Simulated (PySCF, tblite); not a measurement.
# C5H15B2NSi: geometry, infrared bands and NMR shifts

What infrared bands and NMR shifts should C5H15B2NSi (`C=CCN([SiH3])BB(C)C`) show?

Computed with tblite 0.8.0 and PySCF 2.14.0, with density-fitted response routines of our own, on a single molecule in the gas phase. Atoms are numbered from 0 throughout.

**1. The starting structure**

24 atoms, charge 0, multiplicity 1; geometry from: force field or distance geometry start.

Bonds of the start (Å): C0–C1 1.33, C1–C2 1.50, C2–N3 1.49, N3–Si4 1.79, N3–B5 1.54, B5–B6 1.66, B6–C7 1.59, B6–C8 1.59, C0–H9 1.09, C0–H10 1.08, C1–H11 1.10, C2–H12 1.12, C2–H13 1.12, Si4–H14 1.48, Si4–H15 1.47, Si4–H16 1.47, B5–H17 1.19, C7–H18 1.11, C7–H19 1.11, C7–H20 1.12, C8–H21 1.10, C8–H22 1.10, C8–H23 1.11.

**2. Optimising the geometry with GFN2-xTB**

Job settings and geometry (Å):

```
{"job": {"kind": "relax", "xc": "GFN2-xTB", "basis": "xTB"}, "charge": 0, "multiplicity": 1}
C      2.109300    -1.160600    -1.588000
C      2.319600    -0.614700    -0.395200
C      1.951700     0.801500    -0.074400
N      0.484900     1.003900    -0.198300
Si     0.092800     2.751000    -0.125900
B     -0.254900     0.335900     0.980500
B     -1.440500    -0.781300     0.686900
C     -2.199500    -1.444300     1.922500
C     -1.801700    -1.176800    -0.808500
H      1.624400    -0.582500    -2.372800
H      2.384800    -2.187300    -1.785600
H      2.797200    -1.220700     0.387100
H      2.307800     1.080600     0.947800
H      2.478100     1.453500    -0.812800
H      0.734700     3.444500    -1.263200
H     -1.364900     2.939000    -0.218600
H      0.583000     3.337800     1.130100
H      0.006700     0.628200     2.099200
H     -1.477700    -1.981400     2.567400
H     -2.963500    -2.168400     1.565300
H     -2.711100    -0.651800     2.517600
H     -0.915300    -1.601800    -1.307000
H     -2.621100    -1.912100    -0.818200
H     -2.136500    -0.272200    -1.359800
```

Run with:

```sh
$ OMP_NUM_THREADS=1 python probes_run.py task.json out
```

This one command runs all jobs of the session in turn.

The log of the run:

```text
step      E/eV     max force
  0    -691.37850    2.062
  1    -691.53210    1.354
  2    -691.64173    0.738
  3    -691.67393    0.638
  4    -691.70814    0.458
  5    -691.73339    0.482
  6    -691.76798    0.487
  7    -691.80075    0.439
  8    -691.82814    0.428
  9    -691.85125    0.450
 10    -691.87650    0.466
 11    -691.90620    0.517
 12    -691.94453    0.552
 13    -691.98967    0.504
 14    -692.03631    0.537
 15    -692.07638    0.414
 16    -692.11352    0.464
 17    -692.15103    0.372
 18    -692.18509    0.388
 19    -692.21611    0.489
 20    -692.23484    0.751
 21    -692.26533    0.370
 22    -692.29321    0.270
 23    -692.32731    0.445
 24    -692.34668    0.392
 25    -692.36317    0.329
 26    -692.37695    0.238
 27    -692.38904    0.259
 28    -692.39979    0.245
 29    -692.40845    0.251
 30    -692.41542    0.265
 31    -692.42292    0.243
 32    -692.43182    0.228
 33    -692.43870    0.187
 34    -692.44292    0.167
 35    -692.44842    0.186
 36    -692.45520    0.219
 37    -692.46319    0.207
 38    -692.47094    0.238
 39    -692.47897    0.276
 40    -692.48963    0.274
 41    -692.50448    0.311
 42    -692.51885    0.324
 43    -692.52942    0.300
 44    -692.53967    0.232
 45    -692.55239    0.397
 46    -692.56885    0.494
 47    -692.58682    0.412
 48    -692.60196    0.216
 49    -692.61408    0.244
 50    -692.62815    0.253
 51    -692.64246    0.336
 52    -692.65358    0.414
 53    -692.66704    0.285
 54    -692.67745    0.163
 55    -692.68297    0.153
 56    -692.68876    0.191
 57    -692.69473    0.179
 58    -692.70005    0.130
 59    -692.70394    0.133
 60    -692.70802    0.139
 61    -692.71228    0.173
 62    -692.71684    0.202
 63    -692.72218    0.165
 64    -692.72884    0.144
 65    -692.73386    0.157
 66    -692.74109    0.170
 67    -692.74848    0.225
 68    -692.75781    0.275
 69    -692.76702    0.399
 70    -692.77662    0.214
 71    -692.78586    0.169
 72    -692.79188    0.197
 73    -692.79977    0.223
 74    -692.80870    0.180
 75    -692.81663    0.183
 76    -692.82224    0.243
 77    -692.82958    0.214
 78    -692.83684    0.179
 79    -692.84781    0.192
 80    -692.85120    0.168
 81    -692.85506    0.141
 82    -692.85899    0.139
 83    -692.86123    0.147
 84    -692.86387    0.130
 85    -692.86685    0.108
 86    -692.86892    0.095
 87    -692.87148    0.095
 88    -692.87335    0.081
 89    -692.87473    0.093
 90    -692.87606    0.076
 91    -692.87746    0.069
 92    -692.87857    0.068
 93    -692.87939    0.058
 94    -692.88027    0.056
 95    -692.88124    0.085
 96    -692.88224    0.082
 97    -692.88315    0.080
 98    -692.88388    0.061
 99    -692.88458    0.062
100    -692.88530    0.064
101    -692.88612    0.079
102    -692.88704    0.093
103    -692.88805    0.079
104    -692.88901    0.071
105    -692.88982    0.053
106    -692.89053    0.060
107    -692.89134    0.066
108    -692.89230    0.084
109    -692.89332    0.084
110    -692.89410    0.056
111    -692.89473    0.075
112    -692.89542    0.074
113    -692.89671    0.108
114    -692.89846    0.106
115    -692.90014    0.079
116    -692.90142    0.072
117    -692.90232    0.070
118    -692.90301    0.059
119    -692.90365    0.055
120    -692.90423    0.048
121    -692.90481    0.053
122    -692.90540    0.050
123    -692.90599    0.043
124    -692.90652    0.038
125    -692.90697    0.056
126    -692.90736    0.053
127    -692.90768    0.036
128    -692.90795    0.032
129    -692.90823    0.035
130    -692.90852    0.038
131    -692.90878    0.029
132    -692.90898    0.027
133    -692.90914    0.023
134    -692.90931    0.028
135    -692.90944    0.024
136    -692.90954    0.019
137    -692.90963    0.019
138    -692.90973    0.022
139    -692.90983    0.019
140    -692.90990    0.015
141    -692.90996    0.015
142    -692.91002    0.020
143    -692.91010    0.021
144    -692.91018    0.022
145    -692.91024    0.020
146    -692.91031    0.018
147    -692.91039    0.020
148    -692.91050    0.023
149    -692.91062    0.022
150    -692.91073    0.017
151    -692.91083    0.019
152    -692.91092    0.020
153    -692.91100    0.017
154    -692.91107    0.015
155    -692.91112    0.018
156    -692.91119    0.020
157    -692.91127    0.021
158    -692.91138    0.023
159    -692.91151    0.027
160    -692.91165    0.024
161    -692.91178    0.018
162    -692.91188    0.019
163    -692.91198    0.021
164    -692.91208    0.026
165    -692.91219    0.022
166    -692.91230    0.025
167    -692.91240    0.022
168    -692.91248    0.020
169    -692.91255    0.015
170    -692.91261    0.015
171    -692.91266    0.013
172    -692.91271    0.014
173    -692.91277    0.018
174    -692.91286    0.026
175    -692.91299    0.035
176    -692.91316    0.031
177    -692.91334    0.025
178    -692.91355    0.033
179    -692.91376    0.036
180    -692.91403    0.046
181    -692.91427    0.038
182    -692.91449    0.027
183    -692.91465    0.034
184    -692.91488    0.040
185    -692.91512    0.038
186    -692.91537    0.030
187    -692.91556    0.029
188    -692.91570    0.028
189    -692.91581    0.024
190    -692.91593    0.020
191    -692.91601    0.017
192    -692.91607    0.015
193    -692.91613    0.014
194    -692.91616    0.015
195    -692.91620    0.013
196    -692.91623    0.013
197    -692.91625    0.013
198    -692.91627    0.010
```

Wall time 2.1 s (1 thread of Arm Neoverse V1, shared host).

The steps of the relaxation: (not every step is listed)

```
step  energy from step 0 (eV)  largest force (eV/Å)
   0                   0.0000                2.0624
   1                  -0.1536                1.3538
   2                  -0.2632                0.7377
   3                  -0.2954                0.6378
   4                  -0.3296                0.4582
   5                  -0.3549                0.4820
   6                  -0.3895                0.4871
   7                  -0.4222                0.4394
   8                  -0.4496                0.4279
  26                  -0.9984                0.2383
  44                  -1.1612                0.2315
  62                  -1.3383                0.2024
  80                  -1.4727                0.1681
  98                  -1.5054                0.0605
 116                  -1.5229                0.0720
 134                  -1.5308                0.0277
 152                  -1.5324                0.0201
 170                  -1.5341                0.0151
 188                  -1.5372                0.0278
 193                  -1.5376                0.0138
 194                  -1.5377                0.0146
 195                  -1.5377                0.0125
 196                  -1.5377                0.0127
 197                  -1.5377                0.0127
 198                  -1.5378                0.0097
```

Distances of close pairs at the start and the end, largest changes first:

```
  bond  before (Å)  after (Å)  change (Å)
 N3–B5       1.544      1.411      -0.133
N3–Si4       1.792      1.744      -0.048
 C2–N3       1.486      1.454      -0.032
C7–H20       1.115      1.088      -0.027
C7–H19       1.112      1.089      -0.022
C2–H12       1.118      1.097      -0.021
C2–H13       1.117      1.097      -0.020
C8–H23       1.111      1.091      -0.020
```

The final coordinates are the input of the step that follows.

**3. Infrared spectrum with GFN2-xTB**

Job settings and geometry (Å):

```
{"job": {"kind": "ir", "xc": "GFN2-xTB", "basis": "xTB"}, "charge": 0, "multiplicity": 1}
C      2.349858    -0.461572    -1.664654
C      2.902667     0.208903    -0.672616
C      2.180416     0.734081     0.535334
N      0.732609     0.627645     0.455805
Si    -0.046611     2.020336    -0.247568
B      0.097606    -0.570803     0.843973
B     -1.526225    -0.840422     0.667663
C     -2.584888    -0.500883     1.799221
C     -2.104890    -1.524249    -0.644139
H      1.295022    -0.679410    -1.674888
H      2.927913    -0.824517    -2.497553
H      3.966648     0.411145    -0.667742
H      2.538942     0.177355     1.409512
H      2.471932     1.781994     0.679371
H      0.427768     2.217963    -1.623869
H     -1.487005     1.800672    -0.205267
H      0.340601     3.184591     0.564013
H      0.813801    -1.394217     1.307212
H     -2.687127    -1.380026     2.437761
H     -3.580687    -0.288226     1.412510
H     -2.290995     0.319779     2.450920
H     -1.428383    -2.250661    -1.091150
H     -3.071498    -2.005903    -0.504571
H     -2.249210    -0.743811    -1.393206
```

The log of the run:

```text
mode    cm-1     km/mol
  1      39.8      0.30
  2      46.8      0.32
  3      49.3      0.21
  4      65.2      0.49
  5      86.8      0.35
  6     101.7      2.19
  7     110.0      0.06
  8     114.2      0.64
  9     140.3      0.21
 10     258.7      0.41
 11     278.4      0.08
 12     285.3      0.07
 13     338.9      0.89
 14     354.5      0.62
 15     415.3      0.91
 16     539.4     26.44
 17     550.5     10.78
 18     590.1     62.26
 19     600.0     40.44
 20     636.8      6.89
 21     696.4      1.44
 22     734.1     31.02
 23     748.3     22.61
 24     763.8    192.82
 25     786.4    195.35
 26     810.5    399.76
 27     834.3    145.51
 28     863.7     12.68
 29     869.9      5.45
 30     891.7     16.29
 31     935.7      1.99
 32     962.3     10.82
 33    1015.5      7.23
 34    1026.8      7.57
 35    1080.3     65.11
 36    1086.8     78.58
 37    1115.1     58.61
 38    1136.7     65.69
 39    1236.5     23.26
 40    1285.8      4.85
 41    1317.6     70.33
 42    1331.4    132.06
 43    1375.7     24.10
 44    1382.8     11.28
 45    1404.2      0.32
 46    1460.9      3.31
 47    1488.3      2.38
 48    1490.8      1.63
 49    1503.8      3.23
 50    1509.2      0.99
 51    1719.3     12.21
 52    2187.5    373.86
 53    2210.9    246.85
 54    2307.5    281.55
 55    2491.0    199.29
 56    2888.6     42.14
 57    2916.8     51.75
 58    2985.3      3.95
 59    2988.6     62.66
 60    3006.5      6.67
 61    3012.1    103.74
 62    3020.1     16.92
 63    3021.7     41.79
 64    3045.2     50.09
 65    3103.7     13.87
 66    3128.0     53.05
```

It took 1.2 s on 1 thread of Arm Neoverse V1, shared host.

Which atoms move in the most intense modes:

```
cm⁻¹  km/mol                                   atoms
 764   192.8            H15 58 %, H16 18 %, H14 18 %
 786   195.3            H16 37 %, H14 35 %, H15 13 %
 810   399.8  H16 37 %, H14 35 %, H15 14 %, Si4 11 %
 834   145.5   B6 24 %, H21 16 %, H23 13 %, H18 12 %
2188   373.9                      H16 84 %, H14 12 %
2211   246.8                      H14 85 %, H16 13 %
2308   281.6                                H15 97 %
2491   199.3                                H17 92 %
```

[end of part 1 of 2]
